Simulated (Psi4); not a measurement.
# quartet SiHOF2: levels of theory compared

We compute a comparison of 3 runs (U-r2SCAN/6-311+G**, UM06-L/6-311+G**, UPBE0/6-311+G**) of quartet SiHOF2. 

Program for the calculation: Psi4 1.11.

2 further runs of the same task are left out: 2 set aside as unsound or not needed.

## (1) Starting point

SiHOF2: 5 atoms, total charge 0, spin state quartet. As SMILES of the parent species, `O[Si](F)F`. The shape is that of a PBE0-D4/def2-TZVP optimisation. This is one conformer, not always the lowest. That shape belongs to the parent species and isn't relaxed for this state.

Bond lengths: O1–Si2 1.627 Å, Si2–F3 1.584 Å, Si2–F4 1.592 Å, O1–H5 0.959 Å. Angles: O1–Si2–F3 105.6°, O1–Si2–F4 111.0°, F3–Si2–F4 107.4°, Si2–O1–H5 118.5°.

## (2) A single-point energy at U-r2SCAN/6-311+G(d,p) (run 1)

job.in reads:

```
memory 1.6 GB

molecule mol {
  0 4
  O      0.144800     1.087900    -0.214100
  Si    -0.086900    -0.365800     0.478600
  F      1.362100    -0.934000     0.772500
  F     -0.797000    -1.371300    -0.531000
  H     -0.623100     1.583200    -0.506000
  symmetry c1
  no_reorient
  no_com
}

set {
  basis 6-311+G**
  reference uks
  puream true
  e_convergence 1e-09
  d_convergence 1e-08
  scf_type pk
  dft_radial_points 99
  dft_spherical_points 590
  maxiter 200
}

E, wfn = energy('r2scan', return_wfn=True)
oeprop(wfn, 'MAYER_INDICES', 'QUADRUPOLE', 'DIPOLE')
print_variables()
```

On the command line:

```
psi4 job.in job.out -n 1
```

job.out:

```text
[...]
  Running in c1 symmetry.
[...]
  Nuclear repulsion =  177.109287461459019
[...]
  Multiplicity = 4
[...]
  Nalpha       = 22
  Nbeta        = 19
[...]
    Number of basis functions: 102
[...]
   @UKS iter   1:  -564.50638514204627    7.45618e-02   7.76504e-03 DIIS/ADIIS
[...]
   @UKS iter  17:  -564.76541537077276   -2.95586e-12   9.70356e-09 DIIS
[...]
   @S^2 Observed:                3.755069110E+00
[...]
    Orbital Energies [Eh]
    ---------------------
    Alpha Occupied:
       1A    -65.978198     2A    -24.562134     3A    -24.549271
       4A    -19.183167     5A     -5.358016     6A     -3.701511
       7A     -3.700907     8A     -3.700366     9A     -1.241464
      10A     -1.220192    11A     -1.188033    12A     -0.690328
      13A     -0.584716    14A     -0.569490    15A     -0.536890
      16A     -0.516711    17A     -0.485433    18A     -0.477720
      19A     -0.458253    20A     -0.444550    21A     -0.290165
      22A     -0.087586
    Alpha Virtual:
      23A     -0.042252    24A     -0.028908    25A      0.006630
[...]
  @UKS Final Energy:  -564.76541537077276
   => Energetics <=
    Nuclear Repulsion Energy =            177.1092874614590187
    One-Electron Energy =               -1133.4219894656387169
    Two-Electron Energy =                 442.2695545718256653
    DFT Exchange-Correlation Energy =     -50.7222679384187032
    Empirical Dispersion Energy =           0.0000000000000000
    VV10 Nonlocal Energy =                  0.0000000000000000
    Total Energy =                       -564.7654153707727573
[...]
 Multipole Moments:
 ------------------------------------------------------------------------------------
     Multipole            Electronic (a.u.)      Nuclear  (a.u.)        Total (a.u.)
 ------------------------------------------------------------------------------------
 L = 1.  Multiply by 2.5417464519 to convert [e a0] to [Debye]
 Dipole X            :         -7.7832257            8.3234877            0.5402620
 Dipole Y            :         29.1190452          -29.4466573           -0.3276122
 Dipole Z            :        -12.0396214           12.5763163            0.5366949
 Magnitude           :                                                    0.8290079
 L = 2.  Multiply by 1.3450342976 to convert [e a0^2] to [Debye ang]
 Quadrupole XX       :       -109.3162915           82.4074674          -26.9088241
 Quadrupole XY       :          5.7789404           -3.1950816            2.5838588
[...]
```

Wall time 36 s (1 thread of Intel Xeon 6975P-C (Granite Rapids), shared host); peak memory 0.73 GiB.

## (3) The energy at UM06-L/6-311+G(d,p) (run 2)

run.py reads:

```python
import psi4

psi4.set_memory(1600000000)
psi4.set_num_threads(1)
psi4.set_output_file('f2hosi.out', False)

geom = psi4.geometry("""
0 4
O      0.144800     1.087900    -0.214100
Si    -0.086900    -0.365800     0.478600
F      1.362100    -0.934000     0.772500
F     -0.797000    -1.371300    -0.531000
H     -0.623100     1.583200    -0.506000
symmetry c1
""")

options = {'reference': 'uks', 'puream': True, 'e_convergence': 1e-09, 'd_convergence': 1e-08, 'scf_type': 'pk', 'dft_radial_points': 99, 'dft_spherical_points': 590, 'maxiter': 200}
psi4.set_options(options)

E, wfn = psi4.energy('m06-l/6-311+G**', return_wfn=True)
psi4.oeprop(wfn, 'MAYER_INDICES', 'QUADRUPOLE', 'LOWDIN_CHARGES', title='M06-L')
print('E =', round(E, 9))
```

On the command line:

```
python run.py
```

f2hosi.out:

```text
[...]
  Running in c1 symmetry.
[...]
  Nuclear repulsion =  177.109287461459019
[...]
  Multiplicity = 4
[...]
  Nalpha       = 22
  Nbeta        = 19
[...]
    Number of basis functions: 102
[...]
   @UKS iter   1:  -564.60012101642997    4.02085e-02   7.54004e-03 DIIS/ADIIS
[...]
   @UKS iter  19:  -564.83965418149376   -1.93268e-12   6.03888e-09 DIIS
[...]
   @S^2 Observed:                3.756048598E+00
[...]
    Orbital Energies [Eh]
    ---------------------
    Alpha Occupied:
       1A    -65.982683     2A    -24.574703     3A    -24.562475
       4A    -19.188180     5A     -5.391670     6A     -3.702927
       7A     -3.701794     8A     -3.701269     9A     -1.257576
      10A     -1.238055    11A     -1.197617    12A     -0.686371
      13A     -0.577182    14A     -0.557532    15A     -0.532003
      16A     -0.511374    17A     -0.478125    18A     -0.470871
      19A     -0.451770    20A     -0.438776    21A     -0.278926
      22A     -0.070567
    Alpha Virtual:
      23A     -0.025875    24A     -0.011485    25A      0.020872
[...]
  @UKS Final Energy:  -564.83965418149376
   => Energetics <=
    Nuclear Repulsion Energy =            177.1092874614590187
    One-Electron Energy =               -1133.6030977932475707
    Two-Electron Energy =                 442.4852142883805755
    DFT Exchange-Correlation Energy =     -50.8310581380857016
    Empirical Dispersion Energy =           0.0000000000000000
    VV10 Nonlocal Energy =                  0.0000000000000000
    Total Energy =                       -564.8396541814937564
[...]
 Multipole Moments:
 ------------------------------------------------------------------------------------
     Multipole            Electronic (a.u.)      Nuclear  (a.u.)        Total (a.u.)
 ------------------------------------------------------------------------------------
 L = 1.  Multiply by 2.5417464519 to convert [e a0] to [Debye]
 Dipole X            :          1.6643558           -1.0073125            0.6570433
 Dipole Y            :         -3.5996924            3.2666125           -0.3330799
 Dipole Z            :          1.0242651           -0.5366228            0.4876424
 Magnitude           :                                                    0.8834269
 L = 2.  Multiply by 1.3450342976 to convert [e a0^2] to [Debye ang]
 Quadrupole XX       :       -107.7021963           80.7424487          -26.9597476
 Quadrupole XY       :          0.9033651            2.7026840            3.6060491
[...]
```

On the terminal:

```text
E = -564.839654181
```

Wall time 34 s (1 thread of Intel Xeon 6975P-C (Granite Rapids), shared host); peak memory 0.74 GiB.

## (4) A single-point energy at UPBE0/6-311+G(d,p) (run 3)

input.json reads:

```json
{
  "schema_name": "qcschema_input",
  "schema_version": 1,
  "molecule": {
    "schema_name": "qcschema_molecule",
    "schema_version": 2,
    "symbols": ["O", "Si", "F", "F", "H"],
    "geometry": [0.27363234, 2.05583305, -0.40459036, -0.1642172, -0.69126182, 0.90442292, 2.57399595, -1.7650042, 1.45981343, -1.50611172, -2.59138143, -1.00344457, -1.17748835, 2.9918144, -0.95620142],
    "molecular_charge": 0,
    "molecular_multiplicity": 4,
    "fix_symmetry": "c1",
    "fix_com": true,
    "fix_orientation": true
  },
  "driver": "energy",
  "model": {
    "method": "pbe0",
    "basis": "6-311+G**"
  },
  "keywords": {
    "reference": "uks",
    "puream": true,
    "e_convergence": 1e-09,
    "d_convergence": 1e-08,
    "scf_type": "pk",
    "dft_radial_points": 99,
    "dft_spherical_points": 590,
    "maxiter": 200,
    "scf_properties": ["MULLIKEN_CHARGES", "LOWDIN_CHARGES", "DIPOLE"]
  }
}
```

On the command line:

```
psi4 --qcschema input.json -n 1 --memory 1600MB
```

stdout:

```text
[...]
  Running in c1 symmetry.
[...]
  Nuclear repulsion =  177.109287805460980
[...]
  Multiplicity = 4
[...]
  Nalpha       = 22
  Nbeta        = 19
[...]
    Number of basis functions: 102
[...]
   @UKS iter   1:  -564.38287081049225   -1.37510e-01   5.81490e-03 ADIIS/DIIS
[...]
   @UKS iter  18:  -564.50830331823840   -3.75167e-12   5.08039e-09 DIIS
[...]
   @S^2 Observed:                3.753491900E+00
[...]
  @UKS Final Energy:  -564.50830331823840
   => Energetics <=
    Nuclear Repulsion Energy =            177.1092878054609798
    One-Electron Energy =               -1133.3699445293432291
    Two-Electron Energy =                 429.9356494045429713
    DFT Exchange-Correlation Energy =     -38.1832959988990694
    Empirical Dispersion Energy =           0.0000000000000000
    VV10 Nonlocal Energy =                  0.0000000000000000
    Total Energy =                       -564.5083033182382906
[...]
 Multipole Moments:
 ------------------------------------------------------------------------------------
     Multipole            Electronic (a.u.)      Nuclear  (a.u.)        Total (a.u.)
 ------------------------------------------------------------------------------------
 L = 1.  Multiply by 2.5417464519 to convert [e a0] to [Debye]
 Dipole X            :         -7.8190735            8.3234876            0.5044141
 Dipole Y            :         29.2074251          -29.4466573           -0.2392323
 Dipole Z            :        -12.0008430           12.5763163            0.5754733
 Magnitude           :                                                    0.8017701
[...]
  Mulliken Charges: (a.u.)
   Center  Symbol    Alpha    Beta     Spin     Total
       1     O     3.90705  3.49720  0.40985  0.59574
       2    SI     7.93874  5.99651  1.94223  0.06475
       3     F     4.57907  4.62594 -0.04687 -0.20501
       4     F     4.55845  4.59672 -0.03828 -0.15517
       5     H     1.01669  0.28362  0.73307 -0.30032
   Total alpha = 22.00000, Total beta = 19.00000, Total charge =  0.00000
  Lowdin Charges: (a.u.)
   Center  Symbol    Alpha    Beta     Spin     Total
       1     O     4.59669  3.35060  1.24610  0.05271
[...]
```

The result, in JSON:

```text
{
 "driver": "energy",
 "model": {
  "method": "pbe0",
  "basis": "6-311+G**"
 },
 "success": true,
 "return_result": -564.5083033182384,
 "properties": {
  "calcinfo_nbasis": 102,
  "calcinfo_nmo": 102,
  "calcinfo_nalpha": 22,
  "calcinfo_nbeta": 19,
  "calcinfo_natom": 5,
  "nuclear_repulsion_energy": 177.10928780546098,
  "return_energy": -564.5083033182384,
  "scf_one_electron_energy": -1133.3699445293432,
  "scf_two_electron_energy": 429.93564940454297,
  "scf_xc_energy": -38.18329599889907,
  "scf_dipole_moment": [0.5044141363631471, -0.2392322692787836, 0.5754733041675486],
  "scf_total_energy": -564.5083033182384,
  "scf_iterations": 18
 }
}
```

Wall time 19 s (1 thread of Intel Xeon 6975P-C (Granite Rapids), shared host); peak memory 0.73 GiB.

## (5) Overview of the runs

| run | level | energy (Eh) | dipole moment (D) | HOMO energy (eV) | ⟨S²⟩ | wall time |
| --- | --- | --- | --- | --- | --- | --- |
| 1 | U-r2SCAN/6-311+G** | -564.765415 | 2.11 | -2.38 | 3.755 | 36 s |
| 2 | UM06-L/6-311+G** | -564.839654 | 2.25 | -1.92 | 3.756 | 34 s |
| 3 | UPBE0/6-311+G** | -564.508303 | 2.04 | -3.04 | 3.753 | 19 s |

## (6) Results

| quantity | value |
| --- | --- |
| run 3: total energy | -564.50830 Eh |
| run 3: dipole moment | 2.04 D |
| run 3: HOMO energy (highest over α and β) | -3.04 eV |
| run 3: ⟨S²⟩ | 3.753 |

The dipole moment (its size) runs from 2.04 D (UPBE0/6-311+G**) to 2.25 D (UM06-L/6-311+G**). Totals of different functionals can't be ranked against each other. All runs together took 89 s, the longest 36 s.
